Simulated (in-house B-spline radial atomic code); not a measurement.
**Excited states and polarisability of Ts⁵⁵⁺ by several methods**

How far do the methods of linear response differ for Ts⁵⁵⁺? Each gives excitation energies, polarisability and C6.

The numbers are computed with in-house B-spline radial atomic code version 1 (linear response of a closed shell, each method with its own adiabatic kernel; spin-free one-electron X2C, finite nucleus; B-spline basis; no spin-orbit coupling, no double excitations; only terms of natural parity, (−1)^L, with L up to 3 are computed), except any that are marked as measured or tabulated.

### Step 1. The atom as given

* element: tennessine (Z = 117)
* charge: +55
* configuration: [Kr] 4d10 4f14 5s2 (from the isoelectronic series)
* runs: TDHF; PBE; HSE06; BHandHLYP; BP86

Outer shells as boxes (Hund's rule):

Ts⁵⁵⁺
```
[Kr] core
4d [↑↓][↑↓][↑↓][↑↓][↑↓]
4f [↑↓][↑↓][↑↓][↑↓][↑↓][↑↓][↑↓]
5s [↑↓]
```

Rows of excitations, here in order of energy, give L, multiplicity, 0 for full response or 1 for Tamm-Dancoff, hole, particle, weight of that channel, energy (hartree) and multipole strength; threshold is minus the highest occupied level of the method. polarisability lists the dipole (1), quadrupole (2) and octupole (3) values; f_sum adds the dipole strengths of the shells that respond, at most the outer three principal shells; real and imaginary give α at real and imaginary frequencies.

### Step 2. TDHF

Settings, as recorded:

```ini
Z = 117
electrons = 62.0
configuration = [Kr] 4d10 4f14 5s2
hamiltonian = x2c
method = hf
box_radius = 2.45
rms_radius = 6.128898200322215
intervals = 62
```

Run with:

```bash
> python run_td.py task.json out
```

One command runs all members of the session, one after another, from task.json.

From the run's result record (rounded, not every field):

```text
{
  "status": "converged",
  "c6 [hartree bohr^6]": 0.005844485,
  "f_sum": 54.4187,
  "imaginary [hartree, bohr^3]": {
    "u": [0.0, 12.6, 29.3, 50.3, 83.8, 126.0, 189.0, 293.0, 419.0, 629.0, 1050.0, 2100.0],
    "alpha": [0.0171798, 0.0124161, 0.00737598, 0.00481662, 0.00287439, 0.00171005, 0.000939911, 0.000460802, 0.000248584, 0.000119656, 4.58734e-05, 1.20001e-05]
  },
  "real [hartree, bohr^3]": {"omega": [1.53, 3.83, 6.13, 8.43, 10.7, 12.3, 13.8], "alpha": [0.0172968, 0.0179529, 0.0193847, 0.0221837, 0.0280963, 0.0378701, 0.0659637]},
  "excitations": [
    [1, 3, 0, "5s", "5p", 1.0, 14.4963, 0.0],
    [1, 3, 1, "5s", "5p", 1.0, 14.5047, 0.0],
    [1, 1, 0, "5s", "5p", 0.998, 15.3242, 2.6556],
    [1, 1, 1, "5s", "5p", 0.999, 15.3611, 2.8651],
    [2, 3, 0, "5s", "5d", 1.0, 26.5386, 0.0],
    [2, 3, 1, "5s", "5d", 1.0, 26.5399, 0.0],
    [2, 1, 0, "5s", "5d", 1.0, 26.8973, 0.67013],
    [2, 1, 1, "5s", "5d", 1.0, 26.903, 0.68333],
    [2, 3, 0, "4f", "5p", 1.0, 30.96, 0.0],
    [2, 3, 1, "4f", "5p", 1.0, 30.9619, 0.0],
    [2, 1, 0, "4f", "5p", 1.0, 31.145, 0.088263],
    [2, 1, 1, "4f", "5p", 1.0, 31.147, 0.089586],
    [3, 3, 0, "5s", "5f", 1.0, 36.2172, 0.0],
    [3, 3, 1, "5s", "5f", 1.0, 36.2182, 0.0],
    [3, 1, 0, "5s", "5f", 1.0, 36.4347, 0.1745],
    [3, 1, 1, "5s", "5f", 1.0, 36.4366, 0.17564],
    [0, 3, 0, "5s", "6s", 1.0, 41.934, 0.0],
    [0, 3, 1, "5s", "6s", 1.0, 41.9346, 0.0],
    [0, 1, 0, "5s", "6s", 0.998, 42.1488, 0.0],
    [0, 1, 1, "5s", "6s", 0.998, 42.1551, 0.0],
    [1, 3, 0, "4f", "5d", 0.996, 42.9076, 0.0],
    [1, 3, 1, "4f", "5d", 0.997, 42.9104, 0.0],
    [3, 3, 0, "4f", "5d", 0.999, 43.2004, 0.0],
    [3, 3, 1, "4f", "5d", 0.999, 43.2018, 0.0],
    [3, 1, 0, "4f", "5d", 0.999, 43.3006, 0.014403],
    [3, 1, 1, "4f", "5d", 0.999, 43.3014, 0.014416],
    [1, 1, 0, "4f", "5d", 0.999, 43.3519, 0.77116],
    [1, 1, 1, "4f", "5d", 0.999, 43.362, 0.77307],
    [1, 3, 0, "5s", "6p", 1.0, 49.4466, 0.0],
    [1, 3, 1, "5s", "6p", 1.0, 49.4471, 0.0],
    "... 66 more rows left out ..."
  ],
  "polarisability [au]": {"1": 0.01717983, "2": 0.001454717, "3": 0.0002017323},
  "threshold [hartree]": 110.5032,
  "highest [hartree]": ["5s", -110.5032],
  "lowest_empty [hartree]": -93.80764,
  "responding_from_n": 3,
  "orbital_gaps [hartree]": {"5s-6s": 43.6267, "5s-5p": 16.69551, "5s-5d": 28.64862, "5s-5f": 38.31364}
}
```

It took 3.2 s on 1 thread of Intel Xeon Platinum 8488C (Sapphire Rapids), shared host; peak memory 0.16 GiB.

The first dipole-allowed state is 5s→5p ¹P, 416.99 eV (f = 2.66). Without spin-orbit coupling the levels of so heavy an atom are a model. α = 0.01718 bohr³.

The same in eV, as far as full and Tamm-Dancoff orders agree and the box is not felt:

| state | weight | full (eV) | Tamm-Dancoff (eV) | f |
| --- | --- | --- | --- | --- |
| 5s→5p ³P | 1.00 | 394.46 | 394.69 | - |
| 5s→5p ¹P | 1.00 | 416.99 | 418.00 | 2.66 |
| 5s→5d ³D | 1.00 | 722.15 | 722.19 | - |
| 5s→5d ¹D | 1.00 | 731.91 | 732.07 | - |
| 4f→5p ³D | 1.00 | 842.47 | 842.52 | - |
| 4f→5p ¹D | 1.00 | 847.50 | 847.55 | - |
| 5s→5f ³F | 1.00 | 985.52 | 985.55 | - |
| 5s→5f ¹F | 1.00 | 991.44 | 991.49 | - |
| 5s→6s ³S | 1.00 | 1141.1 | 1141.1 | - |
| 5s→6s ¹S | 1.00 | 1146.9 | 1147.1 | - |
| 4f→5d ³P | 1.00 | 1167.6 | 1167.7 | - |
| 4f→5d ³F | 1.00 | 1175.5 | 1175.6 | - |
| 4f→5d ¹F | 1.00 | 1178.3 | 1178.3 | - |
| 4f→5d ¹P | 1.00 | 1179.7 | 1179.9 | 0.771 |

### Step 3. PBE

Changes to the settings of step 2:

```diff
@@ -4,3 +4,3 @@
 hamiltonian = x2c
-method = hf
+method = pbe,pbe
 box_radius = 2.45
```

Result record:

```text
{
  "status": "converged",
  "c6 [hartree bohr^6]": 0.005731457,
  "f_sum": 54.4126,
  "excitations": [
    [1, 3, 0, "5s", "5p", 1.0, 14.8095, 0.0],
    [1, 3, 1, "5s", "5p", 1.0, 14.8108, 0.0],
    [1, 1, 0, "5s", "5p", 0.998, 15.6061, 2.6386],
    [1, 1, 1, "5s", "5p", 0.999, 15.6511, 2.8955],
    [2, 3, 0, "5s", "5d", 1.0, 26.5679, 0.0],
    [2, 3, 1, "5s", "5d", 1.0, 26.5687, 0.0],
    [2, 1, 0, "5s", "5d", 1.0, 26.914, 0.66235],
    [2, 1, 1, "5s", "5d", 1.0, 26.9186, 0.67465],
    "... 88 more rows left out ..."
  ],
  "polarisability [au]": {"1": 0.01677147, "2": 0.001452604, "3": 0.0002015931},
  "threshold [hartree]": 109.8821,
  "highest [hartree]": ["5s", -109.8821],
  "lowest_empty [hartree]": -94.92754,
  "orbital_gaps [hartree]": {"5s-6s": 42.10519, "5s-5p": 14.95455, "5s-5d": 26.70693, "5s-5f": 36.31871}
}
```

Wall time 2.3 s (1 thread of Intel Xeon Platinum 8488C (Sapphire Rapids), shared host); peak memory 0.18 GiB.

The first dipole-allowed state is 5s→5p ¹P, 424.66 eV (f = 2.64). Without spin-orbit coupling the levels of so heavy an atom are a model. α = 0.01677 bohr³.

### Step 4. HSE06

Changes to the settings of step 3:

```diff
@@ -4,3 +4,3 @@
 hamiltonian = x2c
-method = pbe,pbe
+method = hse06
 box_radius = 2.45
```

Result record:

```text
{
  "status": "converged",
  "c6 [hartree bohr^6]": 0.005759415,
  "f_sum": 54.4139,
  "excitations": [
    [1, 3, 0, "5s", "5p", 1.0, 14.7304, 0.0],
    [1, 3, 1, "5s", "5p", 1.0, 14.7326, 0.0],
    [1, 1, 0, "5s", "5p", 0.998, 15.5311, 2.6421],
    [1, 1, 1, "5s", "5p", 0.999, 15.5735, 2.8868],
    [2, 3, 0, "5s", "5d", 1.0, 26.5612, 0.0],
    [2, 3, 1, "5s", "5d", 1.0, 26.562, 0.0],
    [2, 1, 0, "5s", "5d", 1.0, 26.9072, 0.66419],
    [2, 1, 1, "5s", "5d", 1.0, 26.912, 0.67663],
    [2, 3, 0, "4f", "5p", 1.0, 30.5153, 0.0],
    [2, 3, 1, "4f", "5p", 1.0, 30.516, 0.0],
    [2, 1, 0, "4f", "5p", 1.0, 30.6916, 0.086257],
    [2, 1, 1, "4f", "5p", 1.0, 30.6931, 0.087405],
    "... 84 more rows left out ..."
  ],
  "polarisability [au]": {"1": 0.01687397, "2": 0.001453167, "3": 0.0002015989},
  "threshold [hartree]": 110.0342,
  "highest [hartree]": ["5s", -110.0342],
  "lowest_empty [hartree]": -94.67629,
  "orbital_gaps [hartree]": {"5s-6s": 42.47036, "5s-5p": 15.3579, "5s-5d": 27.16486, "5s-5f": 36.79211}
}
```

Wall time 3.7 s (1 thread of Intel Xeon Platinum 8488C (Sapphire Rapids), shared host); peak memory 0.18 GiB.

The first dipole-allowed state is 5s→5p ¹P, 422.62 eV (f = 2.64). Without spin-orbit coupling the levels of so heavy an atom are a model. α = 0.01687 bohr³.

### Step 5. BHandHLYP

Changes to the settings of step 4:

```diff
@@ -4,3 +4,3 @@
 hamiltonian = x2c
-method = hse06
+method = bhandhlyp
 box_radius = 2.45
```

Result record:

```text
{
  "status": "converged",
  "c6 [hartree bohr^6]": 0.005786417,
  "f_sum": 54.4156,
  "excitations": [
    [1, 3, 0, "5s", "5p", 1.0, 14.6164, 0.0],
    [1, 3, 1, "5s", "5p", 1.0, 14.6209, 0.0],
    [1, 1, 0, "5s", "5p", 0.998, 15.4671, 2.6474],
    [1, 1, 1, "5s", "5p", 0.999, 15.5073, 2.8816],
    [2, 3, 0, "5s", "5d", 1.0, 26.4939, 0.0],
    [2, 3, 1, "5s", "5d", 1.0, 26.4952, 0.0],
    [2, 1, 0, "5s", "5d", 1.0, 26.9094, 0.66631],
    [2, 1, 1, "5s", "5d", 1.0, 26.9145, 0.67968],
    "... 88 more rows left out ..."
  ],
  "polarisability [au]": {"1": 0.0169707, "2": 0.001453727, "3": 0.0002017631},
  "threshold [hartree]": 110.2289,
  "highest [hartree]": ["5s", -110.2289],
  "lowest_empty [hartree]": -94.40533,
  "orbital_gaps [hartree]": {"5s-6s": 42.56006, "5s-5p": 15.82354, "5s-5d": 27.66321, "5s-5f": 37.28756}
}
```

Run time: 3.5 s. Hardware: 1 thread of Intel Xeon Platinum 8488C (Sapphire Rapids), shared host; peak memory 0.18 GiB.

The first dipole-allowed state is 5s→5p ¹P, 420.88 eV (f = 2.65). Without spin-orbit coupling the levels of so heavy an atom are a model. α = 0.01697 bohr³.

### Step 6. BP86

Changes to the settings of step 5:

```diff
@@ -4,3 +4,3 @@
 hamiltonian = x2c
-method = bhandhlyp
+method = b88,p86
 box_radius = 2.45
```

Result record:

```text
{
  "status": "converged",
  "c6 [hartree bohr^6]": 0.005742645,
  "f_sum": 54.4122,
  "excitations": [
    [1, 3, 0, "5s", "5p", 1.0, 14.8111, 0.0],
    [1, 3, 1, "5s", "5p", 1.0, 14.8127, 0.0],
    [1, 1, 0, "5s", "5p", 0.998, 15.5931, 2.6425],
    [1, 1, 1, "5s", "5p", 0.999, 15.6366, 2.8907],
    [2, 3, 0, "5s", "5d", 1.0, 26.5806, 0.0],
    [2, 3, 1, "5s", "5d", 1.0, 26.5817, 0.0],
    [2, 1, 0, "5s", "5d", 1.0, 26.9091, 0.66389],
    [2, 1, 1, "5s", "5d", 1.0, 26.9136, 0.67451],
    "... 88 more rows left out ..."
  ],
  "polarisability [au]": {"1": 0.01680256, "2": 0.00145284, "3": 0.0002013524},
  "threshold [hartree]": 109.879,
  "highest [hartree]": ["5s", -109.879],
  "lowest_empty [hartree]": -94.89869,
  "orbital_gaps [hartree]": {"5s-6s": 42.17975, "5s-5p": 14.98031, "5s-5d": 26.75247, "5s-5f": 36.3654}
}
```

Wall time 3 s (1 thread of Intel Xeon Platinum 8488C (Sapphire Rapids), shared host); peak memory 0.18 GiB.

The first dipole-allowed state is 5s→5p ¹P, 424.31 eV (f = 2.64). Without spin-orbit coupling the levels of so heavy an atom are a model. α = 0.01680 bohr³.

### Step 7. What came out

| run | threshold (eV) | 5s→5p ¹P (eV) | 5s→5p ³P, Tamm-Dancoff (eV) | α (bohr³) | C6 (hartree bohr⁶) | time |
| --- | --- | --- | --- | --- | --- | --- |
| TDHF | 3006.9 | 416.99 | 394.69 | 0.01718 | 0.005844 | 3.2 s |
| PBE | 2990.0 | 424.66 | 403.02 | 0.01677 | 0.005731 | 2.3 s |
| HSE06 | 2994.2 | 422.62 | 400.89 | 0.01687 | 0.005759 | 3.7 s |
| BHandHLYP | 2999.5 | 420.88 | 397.85 | 0.01697 | 0.005786 | 3.5 s |
| BP86 | 2990.0 | 424.31 | 403.07 | 0.01680 | 0.005743 | 3 s |

α runs from 0.0168 (PBE) to 0.0172 bohr³ (TDHF). The semilocal functionals put the threshold at 2990.0 eV, under Hartree-Fock's 3006.9 eV, through self-interaction. The dearest run, HSE06, took 1.6 times as long as PBE. Spin-orbit coupling, absent here, splits and mixes these terms strongly in an ion this highly charged, so they need not match single real levels.
